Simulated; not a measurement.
# CuF3 (element-swapped structure): how the settings move a single-point run

Aim: see which settings change the result for CuF3 (element-swapped structure), by how much, and at what cost.

Program: an electronic-structure code. Level of theory: reference: DFT r2SCAN, plane waves, PAW, scalar-relativistic, collinear spin. These are calculated values, not measurements.

1 further run of the same task is left out (it didn't finish).

### Step 1. The system as given

The structure is cubic, space group Pm-3m (No. 221). The conventional cell has a = 3.802 Å, b = 3.802 Å, c = 3.802 Å, α = 90.00°, β = 90.00°, γ = 90.00°. Around Cu (site symmetry m-3m) lie 6 F at 1.90 Å. Around F (site symmetry 4/mmm) lie 2 Cu at 1.90 Å.

As a file:

```
Cu F
1.0
     0.00000    3.80177    3.80177
     3.80177    0.00000    3.80177
     3.80177    3.80177    0.00000
Cu F
2 6
Cartesian
  0.0000 0.0000 0.0000
  3.8018 3.8018 3.8018
  1.9009 3.8018 3.8018
  5.7027 3.8018 3.8018
  3.8018 1.9009 3.8018
  3.8018 5.7027 3.8018
  3.8018 3.8018 1.9009
  3.8018 3.8018 5.7027
```

### Step 2. Baseline

File input.yaml:

```yaml
crystal:
  lattice:
    - [0.0, 3.80177298, 3.80177298]
    - [3.80177298, 0.0, 3.80177298]
    - [3.80177298, 3.80177298, 0.0]
  atoms:
    - { symbol: Cu, position: [0.0, 0.0, 0.0], spin: -1.1 }
    - { symbol: Cu, position: [0.5, 0.5, 0.5], spin: 1.1 }
    - { symbol: F, position: [0.75, 0.25, 0.25] }
    - { symbol: F, position: [0.25, 0.75, 0.75] }
    - { symbol: F, position: [0.25, 0.75, 0.25] }
    - { symbol: F, position: [0.75, 0.25, 0.75] }
    - { symbol: F, position: [0.25, 0.25, 0.75] }
    - { symbol: F, position: [0.75, 0.75, 0.25] }
kpoints:
  mp_grid: { grid: [4, 4, 4], shift: [0, 0, 0] }
magnetization:
  spin_polarized: true
scf:
  occupations: { method: fermi_dirac, width: 0.049 }
hamiltonian:
  pseudopotentials: { kind: paw }
  xc: r2scan
basis:
  ecutwfc: 500
output:
  forces: true
  stress: true
  eigenvalues: true
  write_density: true
  write_potential: true
  elf: true
  volumetric_format: npy
```

Command:

```
$ dft run input.yaml --threads 1 --pin off --max-ram 2560MiB --backend cpu --events-out ev --progress --plain --runs-dir out
```

Standard output, shortened:

```text
Warning: RAYON_NUM_THREADS=1 ignored (pool sized by the plan → 1); use --threads N
[...]
Pseudopotentials: kind: paw
Pseudopotential: Cu, paw, valence charge 19, recommended cutoff 500 eV (meta_gga), Cu.paw
Pseudopotential: F, paw, valence charge 7, recommended cutoff 500 eV (meta_gga), F.paw
Functional definition: r2SCAN
[...]
Crystal: 8 atoms, lattice volume = 109.898 Å³
Basis set: ecut = 500 eV, 2741 PW (Γ), exchange–correlation on 160×160×160 points (64 copies of the dense FFT grid, shifted against one another)
Bands: 50, of which v1, the nominal top of the filled ones, is band 40 counted from 1 (39 counted from 0)
Symmetry: 48 space group operations
Space group: Fm-3m (ITA 225), of the structure as read, at distance tolerance 4.8e-5 Å
Magnetic group: BNS 225.121 (UNI 1623), of the structure as read, at distance tolerance 4.8e-5 Å
k-points: 8 of 64
[...]
Starting moments: Σ|m| = 2.2 μB on 2 of 8 sites
Starting magnetic order: antiferromagnet; a translation exchanges its spin sublattices: spin-degenerate at every k-point
[...]
SCF iter   1: F=—  HF=-18120.444029 eV  |F-HF|=—  |Δ(HF+E_count)|=         —  Δρ=1.33e-1 (↑1.33e-1 ↓1.33e-1)  dr2=4.22e1  dr2_τ=6.79e-2  dr2_m=4.67e0  M=0.000 μB ∫|m|=0.205 μB  β_m=0.30  ethr=3.10e-3  ⟨swp⟩=6.2  Hψ=1512  notcnv=0  defer=1
[...]
spin=Collinear: Resta preconditioning applied to the charge; magnetization (m = ρ↑ − ρ↓) channel mixes plain (no charge-response kernel on spin).
[...]
SCF iter  16: F=-18116.389596 eV  HF=-18116.389596 eV  |F-HF|=3.26e-8  |Δ(HF+E_count)|=   2.45e-7  Δρ=1.34e-6 (↑1.34e-6 ↓1.34e-6)  dr2=4.36e-9  dr2_τ=6.57e-11  dr2_m=8.17e-11  M=0.000 μB ∫|m|=2.651 μB  ethr=1.25e-10  ⟨swp⟩=11.9  Hψ=2610  notcnv=0
[...]
this state was not tested for a lower state beside it, because the mixer in use, unlike msr1, does not test its closes by its own steps (another_mixer; see scf.mixing.algorithm and scf.lower_state_search)
SCF converged after 16 iterations
Magnetization: 0.0000 μB (40.0000 up, 40.0000 down)
Absolute magnetization: 2.6436 μB (∫|ρ↑−ρ↓|, with the PAW one-centre terms)
Spin contamination: 1.3030 ħ² per cell (⟨S²⟩ above its minimum at these occupations)
[...]
Free energy (F): -18116.389596 eV
[...]
E sigma→0 (E₀):  -18116.389593 eV
Entropy (-TS):   -0.000004 eV (-0.001 meV/atom)
Fermi energy:    0.427803 eV
[...]
--- Forces (eV/Å), atoms counted from 1 ---
  atom   1  Cu     0.00000000    -0.00000000     0.00000000
  atom   2  Cu     0.00000000    -0.00000000     0.00000000
  atom   3  F     -0.00000000     0.00000000     0.00000000
  atom   4  F      0.00000000     0.00000000    -0.00000000
  atom   5  F      0.00000000    -0.00000000     0.00000000
  atom   6  F      0.00000000     0.00000000     0.00000000
  atom   7  F      0.00000000     0.00000000    -0.00000000
  atom   8  F      0.00000000    -0.00000000     0.00000000
[...]
--- Stress (GPa, compression-positive) ---
       -6.135795      -0.000000      -0.000000
       -0.000000      -6.135795       0.000000
        0.000000      -0.000000      -6.135795
  P = ⅓ Tr σ = -6.1358 GPa (-61.358 kbar)
--- Band table (eV; the first three rows and the last of 16) ---
[...]
```

Wall time 18 s (1 thread of Arm Neoverse V2, shared host); peak memory 0.68 GiB.

### Step 3. Variant: lower_state_search off, scf.algorithm direct_min, hubbard.sites [{species: Cu, l: d, u_eff: 5.0}], hubbard.double_counting amf

Changes to input.yaml since step 2:

```diff
@@ -20,2 +20,4 @@
   occupations: { method: fermi_dirac, width: 0.049 }
+  lower_state_search: "off"
+  algorithm: direct_min
 hamiltonian:
@@ -23,2 +25,3 @@
   xc: r2scan
+  hubbard: { sites: [{ species: Cu, l: d, u_eff: 5.0 }], double_counting: amf }
 basis:
@@ -29,5 +32 @@
   eigenvalues: true
-  write_density: true
-  write_potential: true
-  elf: true
-  volumetric_format: npy
```

Command:

```
$ dft run input.yaml --threads 1 --pin off --max-ram 2560MiB --backend cpu --events-out ev --progress --plain --runs-dir out
```

Standard output:

```text
Warning: RAYON_NUM_THREADS=1 ignored (pool sized by the plan → 1); use --threads N
Cu: projections on atomic orbitals take those of the free atom [Ne] 3s2 3p6 3d10 4s1, of charge +0.00 (hamiltonian.pseudopotentials.projection_atoms); the dataset's partial waves leave at most 2.0e-6 of an orbital's norm unspanned inside its sphere
F: projections on atomic orbitals take those of the free atom [He] 2s2 2p5, of charge +0.00 (hamiltonian.pseudopotentials.projection_atoms); the dataset's partial waves leave at most 1.6e-8 of an orbital's norm unspanned inside its sphere
Engine: dft, aarch64-unknown-linux-gnu
Pseudopotentials: kind: paw
Pseudopotential: Cu, paw, valence charge 19, recommended cutoff 500 eV (meta_gga), Cu.paw
Pseudopotential: F, paw, valence charge 7, recommended cutoff 500 eV (meta_gga), F.paw
Functional definition: r2SCAN
  parameter k0 = 0.174
  parameter k1 = 0.065
  parameter a1 = 4.9479
  exchange = r2scan_x(k0 = k0, k1 = k1, a1 = a1)
  correlation = r2scan_c
davidson cushion auto → off  (block headroom 10 ≥ Hubbard manifold empty extent 0; pin scf.eigensolver.cushion to override)
Crystal: 8 atoms, lattice volume = 109.898 Å³
Basis set: ecut = 500 eV, 2741 PW (Γ), exchange–correlation on 160×160×160 points (64 copies of the dense FFT grid, shifted against one another)
Bands: 50, of which v1, the nominal top of the filled ones, is band 40 counted from 1 (39 counted from 0)
Symmetry: 48 space group operations
Space group: Fm-3m (ITA 225), of the structure as read, at distance tolerance 4.8e-5 Å
Magnetic group: BNS 225.121 (UNI 1623), of the structure as read, at distance tolerance 4.8e-5 Å
k-points: 8 of 64
Non-local potential: Cu, projectors of the file, l = 0: 3, l = 1: 2, l = 2: 3, l = 3: 1
Non-local potential: F, projectors of the file, l = 0: 2, l = 1: 2, l = 2: 1
PAW form: soft (Blöchl's): semilocal exchange-correlation on the pseudo side does not see the compensation charge
PAW frozen core: Cu, regenerated for the run's functional (the file was generated under x = pbe(κ = 0.804, μ = 0.2195149727645171), c = pbe(β = 0.06672455060314922))
PAW frozen core: F, regenerated for the run's functional (the file was generated under x = pbe(κ = 0.804, μ = 0.2195149727645171), c = pbe(β = 0.06672455060314922))
PAW one-centre angular grid: Cu, 590 points (default); XC on 160 Gauss nodes
PAW one-centre angular grid: F, 302 points (default); XC on 160 Gauss nodes
Initial density: superposition of atomic densities (chi_scale 0.1, normalization cell, long waves kept (reshape's long-wave potential 0.05 eV rms))
Starting moments: Σ|m| = 2.2 μB on 2 of 8 sites
Starting magnetic order: antiferromagnet; a translation exchanges its spin sublattices: spin-degenerate at every k-point
Initial wavefunctions: pseudopotential atomic-orbital guess
Functional: x = r2scan, c = r2scan; τ floored in thin density (d = 2e-4 eV/Å³)
iter 1 solved again at ethr=5.29e-2 eV; its pass at ethr=1.00e-1 eV (dr2=4.23e1 eV) is discarded
SCF iter   1: F=-18078.246876 eV  HF=-18120.429323 eV  |F-HF|=4.22e1  |Δ(HF+E_count)|=         —  Δρ=1.33e-1 (↑1.33e-1 ↓1.33e-1)  dr2=4.21e1  dr2_τ=6.80e-2  dr2_m=4.67e0  M=0.000 μB ∫|m|=0.206 μB  β_m=0.30  ethr=5.29e-2  ⟨swp⟩=2.2  Hψ=2064  notcnv=0
preconditioner: auto → none  [metal: Δε(μ)=0.008 eV  Ē_g=18.013 eV  σ=0.049 eV  W_gap=0.04  n_scr=26 (ndim 8)  ℏωp=28.3 eV  f_vac=0.293  D(μ)=17.57/eV (n_scr^D=282)  sad-step TF]
iter 2 solved again at ethr=9.62e-4 eV; its pass at ethr=5.26e-2 eV (dr2=7.69e-1 eV) is discarded
SCF iter   2: F=-18114.916649 eV  HF=-18114.095964 eV  |F-HF|=8.21e-1  |Δ(HF+E_count)|=    6.33e0  Δρ=3.82e-2 (↑3.82e-2 ↓3.82e-2)  dr2=1.19e0  dr2_τ=9.70e-2  dr2_m=9.13e-2  M=0.000 μB ∫|m|=1.391 μB  β_m=0.30  ethr=9.62e-4  ⟨swp⟩=4.8  Hψ=1963  notcnv=0  defer=3  κ⁻¹=1.0e0(r=1)
eigensolver tolerance schedule calibrated: the retry pair's looser diagonalisation under-reported the residual by θ = 0.35 (0.20/decade); ethr = c·dr2/N_el runs at the constant in force after the calibration composes with the one it found (an armed cap, an earlier calibration), c = 2.4e-2
preconditioner: auto → Resta (q_TF=auto, 2.588 Å⁻¹)  ε∞=3.6  [insulator: Δε(μ)=0.167 eV  Ē_g=17.499 eV  σ=0.049 eV  W_gap=0.60  n_scr=26 (ndim 8)  ℏωp=28.3 eV  f_vac=0.290  D(μ)=1.11/eV (n_scr^D=0)  ε∞_Penn≈3.6]
spin=Collinear: Resta preconditioning applied to the charge; magnetization (m = ρ↑ − ρ↓) channel mixes plain (no charge-response kernel on spin).
SCF iter   3: F=-18116.751747 eV  HF=-18115.020078 eV  |F-HF|=1.73e0  |Δ(HF+E_count)|=   9.24e-1  Δρ=2.53e-2 (↑2.53e-2 ↓2.53e-2)  dr2=4.19e-1  dr2_τ=2.11e-2  dr2_m=6.19e-2  M=0.000 μB ∫|m|=1.688 μB  β_m=1.00  ethr=3.59e-4  ⟨swp⟩=4.4  Hψ=1186  notcnv=0  defer=2  κ⁻¹=1.2e-3(r=2)
SCF iter   4: F=-18117.817327 eV  HF=-18116.860214 eV  |F-HF|=9.57e-1  |Δ(HF+E_count)|=    1.84e0  Δρ=2.08e-2 (↑2.08e-2 ↓2.08e-2)  dr2=2.61e-1  dr2_τ=3.10e-3  dr2_m=3.48e-1  M=0.000 μB ∫|m|=2.240 μB  β_m=1.00  ethr=1.26e-4  ⟨swp⟩=4.2  Hψ=1296  notcnv=0  defer=2  κ⁻¹=3.3e-4(r=3)
SCF iter   5: F=-18117.945370 eV  HF=-18117.209662 eV  |F-HF|=7.36e-1  |Δ(HF+E_count)|=   3.49e-1  Δρ=2.21e-2 (↑2.21e-2 ↓2.21e-2)  dr2=8.66e-1  dr2_τ=2.65e-3  dr2_m=2.18e-1  M=0.000 μB ∫|m|=2.644 μB  β_m=1.00  ethr=7.85e-5  ⟨swp⟩=3.8  Hψ=950  notcnv=0  defer=2  κ⁻¹=2.0e-5(r=4)
SCF iter   6: F=-18116.729740 eV  HF=-18118.015752 eV  |F-HF|=1.29e0  |Δ(HF+E_count)|=   8.06e-1  Δρ=4.03e-2 (↑4.03e-2 ↓4.03e-2)  dr2=4.13e0  dr2_τ=1.18e-2  dr2_m=2.97e-1  M=0.000 μB ∫|m|=3.090 μB  β_m=1.00  ethr=7.85e-5  ⟨swp⟩=4.1  Hψ=1120  notcnv=0  κ⁻¹=1.9e-5(r=5)
SCF iter   7: F=-18116.094448 eV  HF=-18118.510738 eV  |F-HF|=2.42e0  |Δ(HF+E_count)|=   4.95e-1  Δρ=4.24e-2 (↑4.24e-2 ↓4.24e-2)  dr2=5.34e0  dr2_τ=1.79e-2  dr2_m=8.09e-2  M=0.000 μB ∫|m|=3.313 μB  β_m=1.00  ethr=7.85e-5  ⟨swp⟩=3.1  Hψ=865  notcnv=0  defer=1  κ⁻¹=6.9e-6(r=6)
SCF iter   8: F=-18117.517097 eV  HF=-18118.132747 eV  |F-HF|=6.16e-1  |Δ(HF+E_count)|=   3.78e-1  Δρ=2.33e-2 (↑2.33e-2 ↓2.33e-2)  dr2=1.72e0  dr2_τ=8.60e-3  dr2_m=3.86e-3  M=0.000 μB ∫|m|=3.270 μB  β_m=0.30  ethr=7.85e-5  ⟨swp⟩=4.1  Hψ=1278  notcnv=0  defer=1
Mixer restart at iter 8: flushing history
spin-set hold released at iteration 8 (site moments contracting): the magnetisation degrees of freedom join the quasi-Newton model from the next iteration; the mixer history was flushed
SCF iter   9: F=-18118.515297 eV  HF=-18118.235988 eV  |F-HF|=2.79e-1  |Δ(HF+E_count)|=   1.03e-1  Δρ=8.62e-3 (↑8.62e-3 ↓8.62e-3)  dr2=1.34e-1  dr2_τ=3.13e-3  dr2_m=4.55e-2  M=0.000 μB ∫|m|=3.140 μB  ethr=7.85e-5  ⟨swp⟩=4.1  Hψ=1366  notcnv=0  defer=1
Mixer restart at iter 9: flushing history
SCF iter  10: F=-18118.555043 eV  HF=-18118.554450 eV  |F-HF|=5.93e-4  |Δ(HF+E_count)|=   3.18e-1  Δρ=2.04e-3 (↑2.04e-3 ↓2.04e-3)  dr2=6.21e-4  dr2_τ=1.15e-4  dr2_m=4.01e-3  M=0.000 μB ∫|m|=3.178 μB  ethr=4.02e-5  ⟨swp⟩=4.1  Hψ=1255  notcnv=0
SCF iter  11: F=-18118.556176 eV  HF=-18118.556729 eV  |F-HF|=5.54e-4  |Δ(HF+E_count)|=   2.28e-3  Δρ=3.99e-4 (↑3.99e-4 ↓3.99e-4)  dr2=3.45e-4  dr2_τ=4.64e-6  dr2_m=2.01e-5  M=0.000 μB ∫|m|=3.199 μB  ethr=1.87e-7  ⟨swp⟩=4.8  Hψ=1322  notcnv=0
SCF iter  12: F=-18118.556659 eV  HF=-18118.556664 eV  |F-HF|=4.19e-6  |Δ(HF+E_count)|=   6.56e-5  Δρ=8.35e-5 (↑8.35e-5 ↓8.35e-5)  dr2=6.69e-6  dr2_τ=1.29e-7  dr2_m=3.56e-6  M=0.000 μB ∫|m|=3.206 μB  ethr=1.04e-7  ⟨swp⟩=3.0  Hψ=957  notcnv=0
SCF iter  13: F=-18118.556663 eV  HF=-18118.556663 eV  |F-HF|=5.54e-8  |Δ(HF+E_count)|=   3.70e-7  Δρ=1.56e-5 (↑1.56e-5 ↓1.56e-5)  dr2=2.26e-7  dr2_τ=2.32e-9  dr2_m=1.87e-7  M=0.000 μB ∫|m|=3.207 μB  ethr=2.01e-9  ⟨swp⟩=3.5  Hψ=897  notcnv=0
SCF iter  14: F=-18118.556663 eV  HF=-18118.556663 eV  |F-HF|=1.01e-8  |Δ(HF+E_count)|=   1.68e-8  Δρ=2.97e-6 (↑2.97e-6 ↓2.97e-6)  dr2=7.10e-9  dr2_τ=1.39e-10  dr2_m=5.30e-9  M=0.000 μB ∫|m|=3.207 μB  ethr=6.80e-11  ⟨swp⟩=4.0  Hψ=1049  notcnv=0
SCF 1 converged in 14 iterations: F = -18118.556663 eV  dr2 = 7.10e-9
  Residual-converged pass: ⟨swp⟩=2.0  Hψ=662  notcnv=0  max |occ|·‖R‖ = 6.5e-6 eV (tolerance 6.7e-6 eV)  dr2=7.00e-9  dr2_τ=1.40e-10  dr2_m=5.30e-9  dr2_onsite=1.35e-8  max |Δocc| = 2.7e-15
this state was not tested for a lower state beside it, because a direct minimisation reached the state, and no test of it is asked (direct_minimisation; see scf.lower_state_search)
SCF converged after 14 iterations
Magnetization: 0.0000 μB (40.0000 up, 40.0000 down)
Absolute magnetization: 3.1981 μB (∫|ρ↑−ρ↓|, with the PAW one-centre terms)
Spin contamination: 1.6828 ħ² per cell (⟨S²⟩ above its minimum at these occupations)
Per-site moments (μB) at R_I (Å): [(-1.3589636474989513, 0.7841156771249999), (1.3589636474989517, 0.7841156771250001), (2.239937406146383e-18, 0.7841156771250001), (-3.057335255465196e-17, 0.7841156771249999), (-1.8108610397187235e-19, 0.7841156771250001), (-2.815232904453367e-17, 0.7841156771249999), (-6.065380492241432e-18, 0.7841156771250001), (-2.2268034656264195e-17, 0.7841156771249999)]
Free energy (F): -18118.556663 eV
Harris-Foulkes:  -18118.556663 eV  (|F-HF|=1.01e-8)
Internal energy: -18118.556663 eV  (E = F + TS)
E sigma→0 (E₀):  -18118.556663 eV
Entropy (-TS):   -0.000000 eV (-0.000 meV/atom)
Fermi energy:    0.923173 eV
--- Per-component energies (eV) ---
  E_band       = -1773.339964
  E_kinetic    = 1817.928386
  E_local      = -16494.315575  (includes V_loc(G=0)·N_el)
  E_nonlocal   = 1163.259903
  E_hartree    = 6947.186487
  E_xc         = -639.236574
  E_vxc        = -939.260282  (∫ρ·V_xc dr)
  E_hubbard    = -2.598034  (on-site DFT+U / exact-exchange correction)
  E_vhub       = -5.195990  (the Hubbard potential's part of the band-sum identity)
  E_paw        = -4512.103583  (= ΣΔE_a)
  E_vpaw       = -1277.963370  (= ΣTr[D̂ρ^β])
  E_aug_tail   = 0.006786  (compensation charges beyond the density's cutoff)
  E_vtau       = 67.815510  (kinetic-family band-sum trace: ∫τ·v_τ [+ j·A + Jᵃ·Aᵃ] dr)
  E_ewald      = -6397.893894
  E_core_change = -0.790565  (= ΣΔE_core)
  E_smearing   = -0.000000  (= −TS)
  E_closure    = 0.000000  (closes the sum)
  Σ components = -18118.556663   (vs F -18118.556663, Δ=0.00e0)
DFT+U double counting: amf (around mean field; hamiltonian.hubbard.double_counting)
--- Forces (eV/Å), atoms counted from 1 ---
  atom   1  Cu     0.00000000     0.00000000     0.00000000
  atom   2  Cu     0.00000000    -0.00000000     0.00000000
  atom   3  F     -0.00000000    -0.00000000     0.00000000
  atom   4  F      0.00000000    -0.00000000    -0.00000000
  atom   5  F      0.00000000    -0.00000000    -0.00000000
  atom   6  F      0.00000000     0.00000000     0.00000000
  atom   7  F      0.00000000    -0.00000000    -0.00000000
  atom   8  F      0.00000000    -0.00000000     0.00000000
  max |Σ_I F_I| component: 6.77e-28 eV/Å
--- Stress (GPa, compression-positive) ---
       -6.760154      -0.000000      -0.000000
        0.000000      -6.760154       0.000000
       -0.000000      -0.000000      -6.760154
  P = ⅓ Tr σ = -6.7602 GPa (-67.602 kbar)
--- Band table (eV; the first three rows and the last of 16) ---
  k-point 0 ↑: bands = ["-119.9977", "-117.2993", "-75.6648", "-75.6648", "-75.6648", "-73.0867", "-73.0867", "-73.0867", "-22.1233", "-21.3521", "-21.3521", "-21.3521", "-21.1710", "-21.1710", "-6.6962", "-6.6962", "-6.0364", "-5.6989", "-5.6989", "-5.6989", "-4.9591", "-4.9591", "-4.9591", "-3.6619", "-3.6619", "-3.6619", "-2.0629", "-2.0629", "-1.3070", "-1.3070", "-1.3070", "-0.6576", "-0.6576", "-0.6576", "-0.6511", "-0.6511", "-0.6511", "0.0428", "0.0428", "0.0428", "2.7301", "2.7301", "7.7203", "12.3918", "13.2558", "14.6047", "14.6047", "14.6047", "15.4924", "17.3662"]
  k-point 1 ↑: bands = ["-119.9977", "-117.2993", "-75.6648", "-75.6648", "-75.6648", "-73.0867", "-73.0867", "-73.0867", "-22.0183", "-21.4740", "-21.3294", "-21.3294", "-21.1949", "-21.1949", "-6.6929", "-6.6929", "-5.6998", "-5.6283", "-5.6283", "-5.6066", "-5.0390", "-5.0203", "-5.0203", "-3.9290", "-3.7214", "-3.7214", "-1.8561", "-1.8561", "-1.3383", "-1.2510", "-1.2510", "-0.9744", "-0.7458", "-0.7458", "-0.5599", "-0.5075", "-0.5075", "-0.1404", "-0.1404", "-0.0650", "2.4849", "2.4849", "8.5651", "12.6614", "12.8183", "13.6753", "15.0921", "15.0921", "16.2251", "17.1031"]
  k-point 2 ↑: bands = ["-119.9977", "-117.2993", "-75.6648", "-75.6648", "-75.6648", "-73.0867", "-73.0867", "-73.0867", "-21.7557", "-21.7535", "-21.2920", "-21.2920", "-21.2335", "-21.2335", "-6.6896", "-6.6896", "-5.5761", "-5.5400", "-5.5400", "-5.1619", "-5.0968", "-5.0968", "-4.7624", "-4.7130", "-3.7808", "-3.7808", "-1.5979", "-1.5979", "-1.3176", "-1.3047", "-1.0965", "-1.0965", "-0.9070", "-0.9070", "-0.5142", "-0.5142", "-0.3176", "-0.3174", "-0.2353", "-0.2353", "2.2286", "2.2286", "10.4240", "10.5699", "13.4566", "13.5788", "15.9863", "15.9863", "16.0431", "16.0431"]
  k-point 7 ↓: bands = ["-119.9976", "-117.2993", "-75.6648", "-75.6648", "-75.6648", "-73.0867", "-73.0867", "-73.0867", "-21.7078", "-21.6758", "-21.3713", "-21.3713", "-21.2396", "-21.2069", "-6.9846", "-6.6934", "-5.5883", "-5.5883", "-5.5079", "-5.0649", "-5.0515", "-5.0515", "-4.9170", "-4.1510", "-3.2446", "-3.2446", "-2.2944", "-1.7635", "-1.4946", "-1.4946", "-1.0360", "-1.0360", "-1.0038", "-0.7313", "-0.6079", "-0.6079", "-0.5922", "-0.5746", "-0.2298", "-0.2298", "2.0471", "2.3894", "11.5161", "11.7039", "12.3489", "12.3489", "15.8457", "15.8981", "16.2071", "16.2071"]
Occupation matrices written to <dir>
```

Wall time 39 s (1 thread of Arm Neoverse V2, shared host); peak memory 0.72 GiB.

Changing the search for lower states, solver and Hubbard U moves the energy by -270.9 meV/atom, and the pressure goes from -6.1 to -6.8 GPa and the absolute moment goes from 2.64 to 3.20 μB. The U term adds an energy of its own, so the shift says nothing about which run is better.

[end of part 1 of 2]
